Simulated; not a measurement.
# Be4B: a trial structure relaxed, part 2 of 2

Aim: relax Be4B from this start, random cell without symmetry, and see where it ends.

DFT PBE, scalar-relativistic, plane waves, PAW. The steps go on from the part before.

## (3) Relaxing cell and atoms

File input.yaml:

```yaml
crystal:
  lattice:
    - [1.652710656, -3.6318547696, 0.0]
    - [1.652710656, 3.6318547696, 0.0]
    - [0.0, 0.0, 3.2854889484]
  atoms:
    - { symbol: Be, position: [0.8510490645, 0.1489509355, 0.0] }
    - { symbol: Be, position: [0.3557983165, 0.6442016835, 0.5] }
    - { symbol: Be, position: [0.6442016835, 0.3557983165, 0.5] }
    - { symbol: Be, position: [0.1489509355, 0.8510490645, 0.0] }
    - { symbol: B, position: [0.5, 0.5, 0.0] }
basis:
  ecutwfc: 420
kpoints:
  mp_grid: { grid: [12, 12, 12] }
hamiltonian:
  xc: pbe
scf:
  occupations: { method: gaussian, width: 0.1 }
output:
  forces: true
  stress: true
  eigenvalues: true
relax:
  adjacent_minimum: "off"
  f_tol: 0.01
  max_steps: 80
  cell: { stress_tol: 0.05 }
```

On the command line:

```sh
> dft run input.yaml --threads 1 --pin off --max-ram 2560MiB --backend cpu --events-out ev --progress --plain --runs-dir out
```

The program printed (excerpt; [...] marks lines left out):

```text
Warning: RAYON_NUM_THREADS=1 ignored (pool sized by the plan → 1); use --threads N
[...]
Pseudopotentials: kind: paw
Pseudopotential: Be, paw, valence charge 2, recommended cutoff 420 eV (normal), Be.paw
Pseudopotential: B, paw, valence charge 3, recommended cutoff 420 eV (normal), B.paw
Functional definition: PBE
[...]
Crystal: 5 atoms, lattice volume = 39.442 Å³
Basis set: ecut = 420 eV, 795 PW (Γ), exchange–correlation on 54×54×48 points (8 copies of the dense FFT grid, shifted against one another)
Bands: 11, of which v1, the nominal top of the filled ones, is band 6 counted from 1 (5 counted from 0)
Symmetry: 8 space group operations
Space group: Cmmm (ITA 65), of the structure as read, at distance tolerance 3.4e-5 Å
k-points: 301 of 1728
[...]
SCF iter   1: F=—  HF=-526.742995 eV  |F-HF|=—  |Δ(HF+E_count)|=         —  Δρ=4.23e-3  dr2=6.06e-3  ethr=1.77e-3  ⟨swp⟩=5.0  Hψ=22447  notcnv=0
[...]
        0.000000      -0.038931       0.000000
        0.000000       0.000000       0.042532
  P = ⅓ Tr σ = 0.0063 GPa (0.063 kbar)
--- Band table (eV; the first three rows and the last of 301) ---
  k-point 0: bands = ["-4.1450", "3.5773", "4.3143", "5.1855", "6.2593", "7.7526", "10.3857", "11.3250", "12.6809", "14.1457", "14.7992"]
[...]
--- Relaxed structure (3 steps of the walk, 3 accepted, 1 SCFs on fresh bases) ---
  F+E_penalty+E_count = -526.74176772 eV   max|allowed force component| = 1.563e-3 eV/Å   (the final SCF, on the basis selected at the relaxed cell)
  cell:  # Å, volume = 39.4044 Å³
    - [1.6500134620222382, -3.633796778471979, 0.0]
    - [1.6500134620222382, 3.633796778471979, 0.0]
    - [0.0, 0.0, 3.2859958688734965]
  atoms:
    - { symbol: Be, position: [0.850788072653135, 0.14921192734686495, 0.0] }
    - { symbol: Be, position: [0.3554754839052429, 0.644524516094757, 0.5] }
    - { symbol: Be, position: [0.644524516094757, 0.3554754839052429, 0.5] }
    - { symbol: Be, position: [0.14921192734686495, 0.850788072653135, 0.0] }
    - { symbol: B, position: [0.5, 0.5, 0.0] }
```

Wall time 29 s (1 thread of Arm Neoverse V2, shared host); peak memory 0.42 GiB.

Step by step:

```csv
step,energy from step 1 (eV/cell),largest force component (eV/Å),pressure (GPa),volume (Å³)
1,0.0000,0.0534,-0.07,39.44
2,-0.0003,0.0212,-0.01,39.41
3,-0.0004,0.0015,0.01,39.40
4,-0.0003,0.0016,0.01,39.40
```

Step 1 is the start. Step 4 repeats the geometry before it on a plane-wave basis chosen anew for that cell, so its energy need not be comparable with the rows above.

Lengths and angles in the start's conventional setting:

|  | before | after | change |
| --- | --- | --- | --- |
| a (Å) | 3.305 | 3.300 | -0.2 % |
| b (Å) | 7.264 | 7.268 | +0.1 % |
| c (Å) | 3.285 | 3.286 | 0.0 % |
| volume (Å³/atom) | 7.89 | 7.88 | -0.1 % |
| shortest distance (Å) | 1.948 | 1.950 | +0.1 % |
| space group (0.01 Å) | Cmmm | Cmmm | same |

Forces and stress were held to the start's 8 operations: a distortion of lower symmetry was not tested.

## (4) Changed: accuracy medium

File input.yaml:

```yaml
crystal:
  lattice:
    - [1.650013462, -3.6337967785, 0.0]
    - [1.650013462, 3.6337967785, 0.0]
    - [0.0, 0.0, 3.2859958689]
  atoms:
    - { symbol: Be, position: [0.8507880727, 0.1492119273, 0.0] }
    - { symbol: Be, position: [0.3554754839, 0.6445245161, 0.5] }
    - { symbol: Be, position: [0.6445245161, 0.3554754839, 0.5] }
    - { symbol: Be, position: [0.1492119273, 0.8507880727, 0.0] }
    - { symbol: B, position: [0.5, 0.5, 0.0] }
basis:
  ecutwfc: 420
kpoints:
  mp_grid: { grid: [12, 12, 12] }
hamiltonian:
  xc: pbe
scf:
  occupations: { method: gaussian, width: 0.1 }
output:
  forces: true
  eigenvalues: true
  stress: true
accuracy: medium
```

On the command line:

```sh
> dft run input.yaml --threads 1 --pin off --max-ram 2560MiB --backend cpu --events-out ev --progress --plain --runs-dir out
```

The program printed (excerpt; [...] marks lines left out):

```text
Warning: RAYON_NUM_THREADS=1 ignored (pool sized by the plan → 1); use --threads N
[...]
[... 4 set-up lines as earlier in the session ...]
[...]
Crystal: 5 atoms, lattice volume = 39.404 Å³
Basis set: ecut = 420 eV, 795 PW (Γ), exchange–correlation on 54×54×48 points (8 copies of the dense FFT grid, shifted against one another)
Bands: 11, of which v1, the nominal top of the filled ones, is band 6 counted from 1 (5 counted from 0)
[... 2 set-up lines as earlier in the session ...]
k-points: 301 of 1728
[...]
SCF iter   1: F=—  HF=-526.743317 eV  |F-HF|=—  |Δ(HF+E_count)|=         —  Δρ=4.22e-3  dr2=5.99e-3  ethr=1.77e-3  ⟨swp⟩=5.0  Hψ=22455  notcnv=0
[...]
SCF iter   6: F=-526.741768 eV  HF=-526.741768 eV  |F-HF|=5.01e-9  |Δ(HF+E_count)|=   4.23e-8  Δρ=3.76e-6  dr2=8.68e-9  ethr=9.09e-10  ⟨swp⟩=6.9  Hψ=13794  notcnv=0
[...]
SCF converged after 6 iterations
Free energy (F): -526.741768 eV
[...]
E sigma→0 (E₀):  -526.740463 eV
Entropy (-TS):   -0.002609 eV (-0.522 meV/atom)
Fermi energy:    8.108094 eV
[...]
--- Forces (eV/Å), atoms counted from 1 ---
  atom   1  Be    -0.00000000     0.00144630     0.00000000
  atom   2  Be     0.00000000     0.00143024     0.00000000
  atom   3  Be    -0.00000000    -0.00143024     0.00000000
  atom   4  Be     0.00000000    -0.00144630     0.00000000
  atom   5  B     -0.00000000     0.00000000     0.00000000
[...]
--- Stress (GPa, compression-positive) ---
        0.014937       0.000000      -0.000000
        0.000000      -0.038780       0.000000
       -0.000000       0.000000       0.042482
  P = ⅓ Tr σ = 0.0062 GPa (0.062 kbar)
--- Band table (eV; the first three rows and the last of 301) ---
  k-point 0: bands = ["-4.1450", "3.5773", "4.3143", "5.1855", "6.2592", "7.7527", "10.3857", "11.3249", "12.6809", "14.1457", "14.7992"]
[...]
```

It took 6.6 s on 1 thread of Arm Neoverse V2, shared host; peak memory 0.39 GiB.

```csv
run,ending,energy change,pressure (GPa),gap (eV),force (eV/Å),cycles,time
step 3,converged,0,0.0,0.00,0.00,-,29 s
variant,converged,0.0 meV/atom,0.0,0.00,0.00,6,6.6 s
```

The changed keys (accuracy) make no visible difference here (energy 0.0 meV/atom).

## (5) Results

This closing draws on all 2 parts. Changes of volume or cell count from the first structure of part 1.

Formation energies count from the elements, computed with the same settings in runs not shown here.

| quantity | value |
| --- | --- |
| cell (conventional) | a = 3.300 Å, b = 7.268 Å, c = 3.286 Å, α = 90.00°, β = 90.00°, γ = 90.00° |
| space group | Cmmm (No. 65) |
| volume | 7.88 Å³/atom |
| gap on the mesh | none (metal) |
| formation energy from the elements | +0.047 eV/atom |

**Reading.** The structure ended in another space group than at the start: P1 to Cmmm. The formation energy of +0.05 eV/atom is positive, so the elements lie lower than this structure; another structure of the compound can lie lower.
